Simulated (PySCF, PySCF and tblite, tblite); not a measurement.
# C₆H₁₁N: a scan of pyramidal angle, part 2 of 4

PySCF and tblite. Atoms count from 0.

### 9 Shieldings, coordinate held at -27.6: PBE0/pcSseg-1

Job settings and geometry (Å):

```
{"job": {"kind": "nmr", "xc": "PBE0", "basis": "pcSseg-1", "every": 1, "pop": false}, "charge": 0, "multiplicity": 1}
C      2.285218    -0.015632    -0.181229
C      1.311144     1.149465     0.054837
C      0.353627     0.119119     0.691083
C     -0.847519    -0.231613    -0.155426
C     -1.998762    -0.968169     0.463232
C     -2.153156     0.468994     0.072738
N      1.447650    -0.836134     0.667691
H      2.348579    -0.325239    -1.234206
H      3.298732     0.109114     0.210659
H      1.680791     1.889229     0.758638
H      0.935945     1.643530    -0.837616
H      0.027799     0.348379     1.713160
H     -0.594573    -0.484854    -1.179213
H     -2.507055    -1.720076    -0.121191
H     -1.937485    -1.204881     1.514945
H     -2.766710     0.708320    -0.782315
H     -2.197402     1.206502     0.859589
H      1.318373    -1.828190     0.548906
```

Output:

```text
coarse grid: 14400 points
cycle   1  E = -289.4704959297  dE =  1.050e+00  |g| = 4.059e-01  |ddm| = 3.721e+00
cycle   2  E = -289.4630929000  dE =  7.403e-03  |g| = 4.647e-01  |ddm| = 8.730e-01
cycle   3  E = -289.5148232671  dE = -5.173e-02  |g| = 4.196e-02  |ddm| = 4.648e-01
cycle   4  E = -289.5150601156  dE = -2.368e-04  |g| = 2.249e-02  |ddm| = 4.899e-02
cycle   5  E = -289.5151634863  dE = -1.034e-04  |g| = 5.695e-03  |ddm| = 2.518e-02
cycle   6  E = -289.5151703659  dE = -6.880e-06  |g| = 6.497e-04  |ddm| = 5.937e-03
final grid: 137336 points
cycle   7  E = -289.5567842137  dE = -4.835e-05  |g| = 8.955e-03  |ddm| = 3.350e-02
cycle   8  E = -289.5567764500  dE =  7.764e-06  |g| = 1.069e-02  |ddm| = 1.926e-02
cycle   9  E = -289.5568051436  dE = -2.869e-05  |g| = 5.343e-04  |ddm| = 1.054e-02
cycle  10  E = -289.5568051935  dE = -4.986e-08  |g| = 2.635e-04  |ddm| = 7.412e-04
cycle  11  E = -289.5568052097  dE = -1.615e-08  |g| = 3.598e-05  |ddm| = 2.570e-04
cycle  12  E = -289.5568052099  dE = -2.713e-10  |g| = 9.059e-06  |ddm| = 4.931e-05
converged SCF energy = -289.5568052099

GIAO shielding tensors (ppm)
atom      isotropic    diamagn.    paramagn.     s11        s22        s33       span
  0 C      138.848     247.309    -108.461    118.561    127.655    170.328     51.767
  1 C      159.170     250.286     -91.117    142.581    155.228    179.699     37.118
  2 C      117.204     242.437    -125.233    103.257    113.406    134.948     31.691
  3 C      166.774     245.653     -78.879    133.019    154.172    213.130     80.111
  4 C      181.224     254.036     -72.812    150.953    176.955    215.763     64.811
  5 C      184.469     253.448     -68.979    157.590    179.055    216.762     59.172
  6 N      226.909     323.366     -96.456    168.824    233.513    278.391    109.567
  7 H       27.668      29.926      -2.258     24.619     25.516     32.868      8.249
  8 H       27.885      28.166      -0.281     24.044     25.269     34.343     10.298
  9 H       29.082      30.267      -1.185     25.963     26.754     34.529      8.566
 10 H       29.801      31.080      -1.280     26.566     28.649     34.187      7.621
 11 H       28.797      32.070      -3.273     23.812     30.426     32.152      8.339
 12 H       30.751      32.367      -1.616     24.464     29.554     38.236     13.772
 13 H       31.234      30.895       0.340     25.559     26.768     41.376     15.817
 14 H       31.694      31.748      -0.054     26.223     28.450     40.409     14.186
 15 H       31.338      30.771       0.567     25.723     26.766     41.525     15.801
 16 H       31.759      31.662       0.098     26.001     28.695     40.581     14.580
 17 H       31.288      34.535      -3.247     23.753     30.050     40.061     16.308
```

Run time: 19 s. Hardware: 1 thread of AMD EPYC 7R13, shared host; peak memory 0.8 GiB.

In short: HOMO -5.93 eV, LUMO 1.52 eV; dipole 0.96 D.

### 10 Shieldings, coordinate held at 37.5: PBE0/pcSseg-1

Job settings and geometry (Å):

```
{"job": {"kind": "nmr", "xc": "PBE0", "basis": "pcSseg-1", "every": 1, "pop": false}, "charge": 0, "multiplicity": 1}
C      2.381298     0.037892    -0.098709
C      1.259729     1.082251    -0.076536
C      0.355395    -0.036446     0.477319
C     -0.960049    -0.263229    -0.216908
C     -2.094722    -0.922037     0.509333
C     -2.162076     0.538155     0.185036
N      1.387476    -1.017898     0.109037
H      2.925755    -0.078475    -1.038426
H      3.102402     0.162603     0.717344
H      1.412318     1.942240     0.569881
H      0.960122     1.415324    -1.066167
H      0.193584     0.062385     1.560433
H     -0.839331    -0.497339    -1.266730
H     -2.729908    -1.602316    -0.036242
H     -1.941384    -1.206424     1.539735
H     -2.843280     0.865563    -0.585184
H     -2.052230     1.244067     0.994569
H      1.611469    -1.714951     0.809321
```

Output:

```text
coarse grid: 14400 points
cycle   1  E = -289.4712086952  dE =  1.023e+00  |g| = 4.086e-01  |ddm| = 3.716e+00
cycle   2  E = -289.4640124403  dE =  7.196e-03  |g| = 4.648e-01  |ddm| = 8.790e-01
cycle   3  E = -289.5162119667  dE = -5.220e-02  |g| = 4.710e-02  |ddm| = 4.818e-01
cycle   4  E = -289.5165285979  dE = -3.166e-04  |g| = 2.383e-02  |ddm| = 5.119e-02
cycle   5  E = -289.5166449619  dE = -1.164e-04  |g| = 5.827e-03  |ddm| = 2.599e-02
cycle   6  E = -289.5166521528  dE = -7.191e-06  |g| = 6.828e-04  |ddm| = 6.137e-03
final grid: 137336 points
cycle   7  E = -289.5594000166  dE = -4.804e-05  |g| = 9.321e-03  |ddm| = 3.482e-02
cycle   8  E = -289.5593921599  dE =  7.857e-06  |g| = 1.101e-02  |ddm| = 1.896e-02
cycle   9  E = -289.5594225793  dE = -3.042e-05  |g| = 5.781e-04  |ddm| = 1.047e-02
cycle  10  E = -289.5594226374  dE = -5.817e-08  |g| = 2.802e-04  |ddm| = 8.332e-04
cycle  11  E = -289.5594226552  dE = -1.775e-08  |g| = 3.883e-05  |ddm| = 2.825e-04
cycle  12  E = -289.5594226555  dE = -3.014e-10  |g| = 1.278e-05  |ddm| = 5.185e-05
converged SCF energy = -289.5594226555

GIAO shielding tensors (ppm)
atom      isotropic    diamagn.    paramagn.     s11        s22        s33       span
  0 C      141.591     247.653    -106.063    118.786    134.949    171.038     52.251
  1 C      159.062     249.184     -90.122    145.291    149.314    182.581     37.290
  2 C      118.828     243.390    -124.562     94.378    121.552    140.555     46.176
  3 C      163.991     243.273     -79.282    135.921    142.186    213.866     77.945
  4 C      179.958     253.926     -73.968    149.376    175.876    214.622     65.246
  5 C      185.179     253.486     -68.308    158.315    179.657    217.563     59.248
  6 N      216.331     318.730    -102.399    176.912    212.566    259.516     82.604
  7 H       28.151      28.516      -0.365     24.469     25.307     34.676     10.206
  8 H       28.055      29.319      -1.264     25.008     25.969     33.187      8.179
  9 H       29.493      30.551      -1.058     26.354     27.302     34.821      8.467
 10 H       29.496      31.171      -1.675     26.775     28.544     33.169      6.395
 11 H       28.804      32.744      -3.940     25.258     29.599     31.555      6.296
 12 H       30.619      31.588      -0.969     24.507     29.272     38.079     13.572
 13 H       31.173      30.523       0.650     25.378     26.692     41.450     16.071
 14 H       31.732      31.832      -0.100     26.137     28.848     40.211     14.074
 15 H       31.356      30.632       0.724     25.714     26.701     41.654     15.941
 16 H       31.839      31.827       0.012     26.138     29.029     40.350     14.212
 17 H       30.614      33.094      -2.480     23.534     29.093     39.215     15.681
```

Wall time 23 s (1 thread of AMD EPYC 7R13, shared host); peak memory 0.8 GiB.

Key values: HOMO -6.35 eV, LUMO 1.37 eV; dipole 1.19 D.

### 11 Shieldings, coordinate held at 14.1: PBE0/pcSseg-1

Job settings and geometry (Å):

```
{"job": {"kind": "nmr", "xc": "PBE0", "basis": "pcSseg-1", "every": 1, "pop": false}, "charge": 0, "multiplicity": 1}
C      2.380043     0.034854    -0.113531
C      1.272648     1.099349    -0.048845
C      0.350374     0.012091     0.549453
C     -0.935139    -0.259682    -0.192779
C     -2.079987    -0.936363     0.500431
C     -2.168583     0.518077     0.156092
N      1.404276    -0.935252     0.296678
H      2.809133    -0.152705    -1.104639
H      3.203818     0.206857     0.595756
H      1.476459     1.945785     0.601145
H      0.942286     1.453163    -1.021502
H      0.123909     0.181254     1.616983
H     -0.776457    -0.506320    -1.235116
H     -2.679636    -1.636623    -0.060788
H     -1.958034    -1.205568     1.538924
H     -2.831839     0.823065    -0.638656
H     -2.098789     1.234219     0.961092
H      1.532186    -1.862373     0.651034
```

Output:

```text
coarse grid: 14400 points
cycle   1  E = -289.4657674614  dE =  1.074e+00  |g| = 4.102e-01  |ddm| = 3.727e+00
cycle   2  E = -289.4554690614  dE =  1.030e-02  |g| = 4.817e-01  |ddm| = 8.339e-01
cycle   3  E = -289.5108761291  dE = -5.541e-02  |g| = 4.083e-02  |ddm| = 4.711e-01
cycle   4  E = -289.5110839083  dE = -2.078e-04  |g| = 2.491e-02  |ddm| = 5.363e-02
cycle   5  E = -289.5112164614  dE = -1.326e-04  |g| = 4.622e-03  |ddm| = 2.629e-02
cycle   6  E = -289.5112208747  dE = -4.413e-06  |g| = 6.005e-04  |ddm| = 4.618e-03
final grid: 137336 points
cycle   7  E = -289.5537344995  dE = -4.781e-05  |g| = 9.161e-03  |ddm| = 3.499e-02
cycle   8  E = -289.5537267149  dE =  7.785e-06  |g| = 1.089e-02  |ddm| = 1.856e-02
cycle   9  E = -289.5537562290  dE = -2.951e-05  |g| = 5.867e-04  |ddm| = 1.018e-02
cycle  10  E = -289.5537562885  dE = -5.955e-08  |g| = 2.831e-04  |ddm| = 8.146e-04
cycle  11  E = -289.5537563061  dE = -1.756e-08  |g| = 3.707e-05  |ddm| = 2.826e-04
cycle  12  E = -289.5537563064  dE = -2.697e-10  |g| = 1.266e-05  |ddm| = 5.639e-05
converged SCF energy = -289.5537563064

GIAO shielding tensors (ppm)
atom      isotropic    diamagn.    paramagn.     s11        s22        s33       span
  0 C      139.224     245.211    -105.987    120.244    129.008    168.421     48.177
  1 C      158.590     250.150     -91.561    144.030    151.212    180.527     36.498
  2 C      116.771     241.844    -125.073     97.085    115.629    137.599     40.514
  3 C      163.574     243.765     -80.191    135.036    141.197    214.491     79.455
  4 C      180.710     253.959     -73.249    150.739    176.434    214.955     64.216
  5 C      185.702     253.541     -67.838    159.161    180.037    217.909     58.748
  6 N      233.261     323.371     -90.110    169.514    236.488    293.782    124.268
  7 H       27.722      28.453      -0.730     23.896     25.142     34.129     10.234
  8 H       27.680      28.182      -0.502     24.250     25.312     33.479      9.230
  9 H       29.341      30.289      -0.947     26.223     27.168     34.634      8.410
 10 H       29.541      31.208      -1.667     26.735     28.554     33.334      6.599
 11 H       28.494      31.949      -3.455     24.309     29.826     31.347      7.038
 12 H       30.778      31.861      -1.083     24.851     29.301     38.182     13.330
 13 H       31.225      30.645       0.580     25.483     26.737     41.455     15.971
 14 H       31.730      31.771      -0.041     26.238     28.656     40.295     14.057
 15 H       31.391      30.682       0.709     25.766     26.731     41.675     15.909
 16 H       31.822      31.762       0.060     26.044     28.957     40.464     14.419
 17 H       31.203      34.402      -3.199     22.918     29.653     41.039     18.121
```

It took 17 s on 1 thread of AMD EPYC 7R13, shared host; peak memory 0.8 GiB.

This run: HOMO -5.76 eV, LUMO 1.70 eV; dipole 0.39 D.

### 12 Shieldings, coordinate held at -14.2: PBE0/pcSseg-1

Job settings and geometry (Å):

```
{"job": {"kind": "nmr", "xc": "PBE0", "basis": "pcSseg-1", "every": 1, "pop": false}, "charge": 0, "multiplicity": 1}
C      2.309243    -0.005705    -0.183024
C      1.296445     1.131180     0.030450
C      0.352836     0.085585     0.665609
C     -0.871885    -0.236847    -0.161836
C     -2.029367    -0.957734     0.461785
C     -2.158501     0.488608     0.094827
N      1.437618    -0.857356     0.576670
H      2.447773    -0.287062    -1.238193
H      3.295915     0.140481     0.271221
H      1.632706     1.898463     0.721055
H      0.915263     1.592758    -0.876351
H      0.046874     0.297421     1.700503
H     -0.637228    -0.481935    -1.191272
H     -2.561264    -1.688840    -0.128212
H     -1.961989    -1.212484     1.508956
H     -2.780410     0.754456    -0.746579
H     -2.174745     1.215156     0.893363
H      1.427134    -1.854575     0.663110
```

Output:

```text
coarse grid: 14400 points
cycle   1  E = -289.4658795033  dE =  1.074e+00  |g| = 4.089e-01  |ddm| = 3.728e+00
cycle   2  E = -289.4563850077  dE =  9.494e-03  |g| = 4.774e-01  |ddm| = 8.676e-01
cycle   3  E = -289.5107592513  dE = -5.437e-02  |g| = 3.942e-02  |ddm| = 4.728e-01
cycle   4  E = -289.5109510516  dE = -1.918e-04  |g| = 2.382e-02  |ddm| = 5.216e-02
cycle   5  E = -289.5110710478  dE = -1.200e-04  |g| = 4.907e-03  |ddm| = 2.611e-02
cycle   6  E = -289.5110760693  dE = -5.021e-06  |g| = 6.130e-04  |ddm| = 4.944e-03
final grid: 137336 points
cycle   7  E = -289.5530638663  dE = -4.854e-05  |g| = 9.058e-03  |ddm| = 3.401e-02
cycle   8  E = -289.5530559103  dE =  7.956e-06  |g| = 1.082e-02  |ddm| = 1.936e-02
cycle   9  E = -289.5530851721  dE = -2.926e-05  |g| = 5.563e-04  |ddm| = 1.056e-02
cycle  10  E = -289.5530852260  dE = -5.386e-08  |g| = 2.732e-04  |ddm| = 7.729e-04
cycle  11  E = -289.5530852428  dE = -1.689e-08  |g| = 3.632e-05  |ddm| = 2.673e-04
cycle  12  E = -289.5530852431  dE = -2.563e-10  |g| = 1.232e-05  |ddm| = 5.519e-05
converged SCF energy = -289.5530852431

GIAO shielding tensors (ppm)
atom      isotropic    diamagn.    paramagn.     s11        s22        s33       span
  0 C      138.075     245.761    -107.686    121.069    124.234    168.923     47.853
  1 C      158.756     250.489     -91.733    141.979    155.037    179.252     37.274
  2 C      116.230     241.865    -125.634    100.776    113.460    134.456     33.680
  3 C      165.532     244.942     -79.410    133.159    150.355    213.082     79.923
  4 C      181.216     253.957     -72.742    151.349    176.784    215.514     64.164
  5 C      185.030     253.543     -68.514    158.467    179.503    217.119     58.653
  6 N      236.395     324.020     -87.625    168.797    243.772    296.615    127.819
  7 H       27.496      29.310      -1.813     24.144     25.233     33.112      8.968
  8 H       27.710      27.901      -0.192     23.893     25.156     34.080     10.187
  9 H       29.087      30.208      -1.121     25.961     26.838     34.464      8.502
 10 H       29.742      31.108      -1.366     26.586     28.730     33.910      7.324
 11 H       28.597      31.871      -3.274     23.621     30.239     31.932      8.310
 12 H       30.773      32.160      -1.387     24.642     29.504     38.173     13.531
 13 H       31.241      30.807       0.434     25.544     26.783     41.397     15.853
 14 H       31.723      31.746      -0.023     26.293     28.490     40.387     14.094
 15 H       31.362      30.746       0.616     25.760     26.768     41.559     15.798
 16 H       31.792      31.688       0.104     26.043     28.776     40.557     14.514
 17 H       31.357      34.751      -3.394     23.227     29.780     41.063     17.835
```

Wall time 18 s (1 thread of AMD EPYC 7R13, shared host); peak memory 0.8 GiB.

Key values: HOMO -5.71 eV, LUMO 1.63 eV; dipole 0.47 D.

### 13 Shieldings, coordinate held at -37.7: PBE0/pcSseg-1

Job settings and geometry (Å):

```
{"job": {"kind": "nmr", "xc": "PBE0", "basis": "pcSseg-1", "every": 1, "pop": false}, "charge": 0, "multiplicity": 1}
C      2.274536    -0.020191    -0.163226
C      1.314962     1.154808     0.060606
C      0.360368     0.135200     0.711095
C     -0.829147    -0.234528    -0.138670
C     -1.982222    -0.974591     0.472541
C     -2.143727     0.457486     0.066292
N      1.455467    -0.847522     0.726395
H      2.316726    -0.354821    -1.205848
H      3.293778     0.104776     0.208927
H      1.692701     1.901567     0.752888
H      0.937443     1.640944    -0.835715
H      0.031234     0.378749     1.727417
H     -0.565219    -0.493746    -1.158779
H     -2.475415    -1.735740    -0.112997
H     -1.934262    -1.201095     1.527090
H     -2.747448     0.683677    -0.799570
H     -2.205440     1.201605     0.845758
H      1.217864    -1.773768     0.389401
```

Output:

```text
coarse grid: 14400 points
cycle   1  E = -289.4729198187  dE =  1.021e+00  |g| = 4.023e-01  |ddm| = 3.714e+00
cycle   2  E = -289.4677333050  dE =  5.187e-03  |g| = 4.505e-01  |ddm| = 8.526e-01
cycle   3  E = -289.5165671936  dE = -4.883e-02  |g| = 4.441e-02  |ddm| = 4.460e-01
cycle   4  E = -289.5168476874  dE = -2.805e-04  |g| = 2.167e-02  |ddm| = 4.615e-02
cycle   5  E = -289.5169408279  dE = -9.314e-05  |g| = 6.249e-03  |ddm| = 2.421e-02
cycle   6  E = -289.5169491337  dE = -8.306e-06  |g| = 6.939e-04  |ddm| = 6.443e-03
final grid: 137336 points
cycle   7  E = -289.5586924646  dE = -4.808e-05  |g| = 9.072e-03  |ddm| = 3.359e-02
cycle   8  E = -289.5586845792  dE =  7.885e-06  |g| = 1.080e-02  |ddm| = 1.929e-02
cycle   9  E = -289.5587139491  dE = -2.937e-05  |g| = 5.350e-04  |ddm| = 1.061e-02
cycle  10  E = -289.5587139998  dE = -5.074e-08  |g| = 2.577e-04  |ddm| = 7.402e-04
cycle  11  E = -289.5587140155  dE = -1.567e-08  |g| = 3.486e-05  |ddm| = 2.478e-04
cycle  12  E = -289.5587140157  dE = -2.671e-10  |g| = 4.958e-06  |ddm| = 3.904e-05
converged SCF energy = -289.5587140157

GIAO shielding tensors (ppm)
atom      isotropic    diamagn.    paramagn.     s11        s22        s33       span
  0 C      140.123     248.487    -108.364    117.614    130.095    172.661     55.047
  1 C      159.714     250.280     -90.566    143.094    155.122    180.927     37.833
  2 C      118.708     243.351    -124.643    105.214    113.871    137.038     31.824
  3 C      166.091     246.408     -80.317    131.999    153.603    212.672     80.673
  4 C      181.106     253.973     -72.867    150.943    177.023    215.353     64.411
  5 C      183.941     253.242     -69.301    156.576    178.557    216.691     60.116
  6 N      217.791     322.911    -105.120    169.073    221.116    263.184     94.111
  7 H       27.862      30.366      -2.504     25.040     25.709     32.837      7.797
  8 H       28.041      28.436      -0.394     24.320     25.440     34.364     10.043
  9 H       29.090      30.413      -1.322     25.993     26.791     34.487      8.495
 10 H       29.809      31.191      -1.382     26.569     28.611     34.248      7.679
 11 H       28.928      32.314      -3.386     24.177     30.457     32.151      7.974
 12 H       30.756      32.618      -1.862     24.476     29.600     38.192     13.716
 13 H       31.213      30.896       0.318     25.554     26.745     41.341     15.787
 14 H       31.604      31.682      -0.078     26.108     28.344     40.359     14.251
 15 H       31.299      30.771       0.529     25.674     26.763     41.461     15.787
 16 H       31.719      31.630       0.089     25.963     28.612     40.581     14.617
 17 H       31.041      34.250      -3.208     24.368     30.293     38.463     14.095
```

Run time: 16 s. Hardware: 1 thread of AMD EPYC 7R13, shared host; peak memory 0.8 GiB.

Key values: HOMO -6.21 eV, LUMO 1.38 eV; dipole 1.38 D.

[end of part 2 of 4]
